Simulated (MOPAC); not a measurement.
# CH3ClFSc (SMILES [CH3][Sc]([F])[Cl]) at PM6-D3

What is the vertical ionisation energy of CH3ClFSc at PM6-D3? 

Program for the calculation: MOPAC 23.2.5.

## Step 1: The system as given

CH3ClFSc: 7 atoms, total charge 0, spin state singlet. As SMILES, `[CH3][Sc]([F])[Cl]`. The shape was relaxed beforehand at PM6-D3.

Bond lengths: C1–Sc2 2.211 Å, Sc2–F3 1.831 Å, Sc2–Cl4 2.326 Å, C1–H5 1.083 Å, C1–H6 1.084 Å, C1–H7 1.090 Å. Angles: C1–Sc2–F3 108.1°, C1–Sc2–Cl4 107.1°, F3–Sc2–Cl4 112.9°, Sc2–C1–H5 109.8°, Sc2–C1–H6 108.1°, Sc2–C1–H7 103.5°, H5–C1–H6 112.7°, H5–C1–H7 111.2°, H6–C1–H7 111.1°.

## Step 2: Vibrational wavenumbers at PM6-D3

Contents of input.mop:

```
THERMO(200,600,200) FORCE PM6-D3 AUX(PRECISION=9) THREADS=1
frequencies of CH3ClFSc
[CH3][Sc]([F])[Cl]
C     -0.187419 +1     0.957225 +1    -0.079818 +1
Sc     0.092388 +1    -1.154913 +1     0.510768 +1
F      1.888033 +1    -1.456852 +1     0.705562 +1
Cl    -0.868052 +1    -2.463060 +1    -1.155544 +1
H     -1.244402 +1     1.187031 +1    -0.128902 +1
H      0.344134 +1     1.578802 +1     0.631850 +1
H      0.273167 +1     1.009486 +1    -1.066182 +1
```

Command:

```bash
$ mopac input.mop
```

input.out, shortened:

```text
MOPAC v23.2.5
PM6-D3 CALCULATION RESULTS
[...]
           Empirical Formula: C H3 Sc F Cl  =     7 atoms
      MOLECULAR POINT GROUP   :   C1
[...]
 DIPOLE           X         Y         Z       TOTAL
 POINT-CHG.    -0.733    -1.332     2.089     2.584
 HYBRID         1.401    -0.336     2.027     2.487
 SUM            0.668    -1.669     4.116     4.491
          GRADIENT NORM =   0.00318
[...]
          ZERO POINT ENERGY      21.283 KCAL/MOL
[...]
 FREQUENCY            30.81         C 1 -- H 7         +34.2% (999.0%)      0.0%
[...]
 FREQUENCY            87.76         C 1 -- Sc2         +29.9% (324.7%)      0.5%
[...]
 FREQUENCY          1244.78         C 1 -- H 7         +52.2% ( 63.4%)      0.4%
[...]
 FREQUENCY          2689.79         C 1 -- H 7         +71.0% ( 86.6%)     99.6%
[...]
 FREQUENCY          2703.93         C 1 -- H 5         +50.4% ( 73.1%)     98.1%
[...]
 FREQUENCY          2754.53         C 1 -- H 5         +38.7% ( 59.9%)     98.4%
[...]
   TEMP. (K)   PARTITION FUNCTION   H.O.F.    ENTHALPY  HEAT CAPACITY ENTROPY
                                   KCAL/MOL   CAL/MOLE    CAL/K/MOL  CAL/K/MOL
 298.00  VIB.     0.1483D+03                  2549.6736    14.1466    18.4908
         ROT.     0.1902D+06                   888.2803     2.9808    27.1367
         INT.     0.2821D+08                  3437.9539    17.1274    45.6276
         TRA.     0.1184D+28                  1480.4672     4.9680    40.1179
         TOT.                     -161.616    4918.4211    22.0954    85.7454
 200.00  VIB.     0.3284D+02                  1308.7555    11.0480    13.4824
         ROT.     0.1046D+06                   596.1613     2.9808    25.9481
[...]
           FORCE CONSTANT IN CARTESIAN COORDINATES (Millidynes/A)
    ATOM   CHEMICAL       X               Y               Z
   NUMBER   SYMBOL  FORCE CONSTANT  FORCE CONSTANT  FORCE CONSTANT
      1       C        4.696253        5.781560        5.544429
      2      Sc        3.585645        5.309578        1.827947
      3       F        0.564077        4.388087        0.051702
      4      Cl        0.237912        0.506307        1.409808
      5       H        0.742259        3.678356        0.548119
      6       H        0.663996        1.729638        2.553348
      7       H        0.485385        1.098459        3.289279
[...]
 * JOB ENDED NORMALLY *
[...]
```

Wall time 0.16 s (1 thread of AMD EPYC 9R45 (Zen 5), shared host).

## Step 3: The doublet cation: the energy at PM6-D3

Contents of calc.mop:

```
PM6-D3 DOUBLET 1SCF CHARGE=1 DISP AUX(PRECISION=9) THREADS=1


C -0.187419 1 0.957225 1 -0.079818 1
Sc 0.092388 1 -1.154913 1 0.510768 1
F 1.888033 1 -1.456852 1 0.705562 1
Cl -0.868052 1 -2.463060 1 -1.155544 1
H -1.244402 1 1.187031 1 -0.128902 1
H 0.344134 1 1.578802 1 0.631850 1
H 0.273167 1 1.009486 1 -1.066182 1
```

Command:

```bash
$ mopac calc.mop
```

calc.out, shortened:

```text
MOPAC v23.2.5
PM6-D3 CALCULATION RESULTS
[...]
           Empirical Formula: C H3 Sc F Cl  =     7 atoms
      MOLECULAR POINT GROUP   :   C1
[...]
     SCF FIELD WAS ACHIEVED
[...]
                              SUM =         37.59184 KCAL/MOL = FINAL HEAT OF FORMATION
          TOTAL ENERGY            =       -922.50763 EV
          ELECTRONIC ENERGY       =      -1939.47458 EV
          CORE-CORE REPULSION     =       1016.96695 EV
          COSMO AREA              =        128.31 SQUARE ANGSTROMS
          COSMO VOLUME            =        121.93 CUBIC ANGSTROMS
          IONIZATION POTENTIAL    =         14.490599 EV
          ALPHA SOMO LUMO (EV)    =        -14.491 -5.495
          BETA  SOMO LUMO (EV)    =        -14.491 -8.235
          NO. OF ALPHA ELECTRONS  =         12
          NO. OF BETA  ELECTRONS  =         11
          MOLECULAR WEIGHT        =        114.4420         POINT GROUP:  C1
[...]
                             CARTESIAN COORDINATES
   1    C       -0.187419000     0.957225000    -0.079818000
   2   Sc        0.092388000    -1.154913000     0.510768000
   3    F        1.888033000    -1.456852000     0.705562000
   4   Cl       -0.868052000    -2.463060000    -1.155544000
   5    H       -1.244402000     1.187031000    -0.128902000
   6    H        0.344134000     1.578802000     0.631850000
   7    H        0.273167000     1.009486000    -1.066182000
           Empirical Formula: C H3 Sc F Cl  =     7 atoms
      MOLECULAR POINT GROUP   :   C1
[...]
              NET ATOMIC CHARGES AND DIPOLE CONTRIBUTIONS
  ATOM NO.   TYPE          CHARGE      No. of ELECS.   s-Pop       p-Pop       d-Pop
    1          C          -0.289727        4.2897     1.13715     3.15257
    2         Sc           1.111736        1.8883     0.42602     0.45161     1.01063
    3          F          -0.306245        7.3062     1.93862     5.36762
    4         Cl          -0.137294        7.1373     1.99110     5.14555     0.00065
    5          H           0.199979        0.8000     0.80002
    6          H           0.203462        0.7965     0.79654
    7          H           0.218088        0.7819     0.78191
 DIPOLE           X         Y         Z       TOTAL
 POINT-CHG.    -2.291     6.372     2.197     7.119
 HYBRID        -0.424     0.789     2.254     2.425
 SUM           -2.714     7.161     4.451     8.858
[...]
                    (S**2)  =    0.752152
[...]
 * JOB ENDED NORMALLY *
[...]
```

Run time: 0.04 s. Hardware: 1 thread of AMD EPYC 9R45 (Zen 5), shared host.

## Step 4: What came out

Level: PM6-D3.

| quantity | value |
| --- | --- |
| run 2, PM6-D3: heat of formation | -161.6 kcal/mol |
| run 2, PM6-D3: lowest harmonic wavenumber | 31 cm⁻¹ |
| run 2, PM6-D3: highest harmonic wavenumber | 2755 cm⁻¹ |
| run 2, PM6-D3: zero-point energy | 89.0 kJ/mol |
| doublet cation: total energy | -33.90153 Eh |
| doublet cation: HOMO energy (over α and β) | -14.49 eV |
| doublet cation: LUMO energy (over α and β) | -8.23 eV |
| doublet cation: dispersion energy | -4.99 kJ/mol |
| doublet cation: heat of formation | 37.6 kcal/mol |
| doublet cation: ⟨S²⟩ | 0.752 |
| vertical ionisation energy (to the doublet cation) | 8.638 eV |

What this shows: Removing an electron at fixed nuclei costs 8.64 eV (833 kJ/mol). All 15 modes (run 2, PM6-D3) are real, so the shape is a minimum at this level.
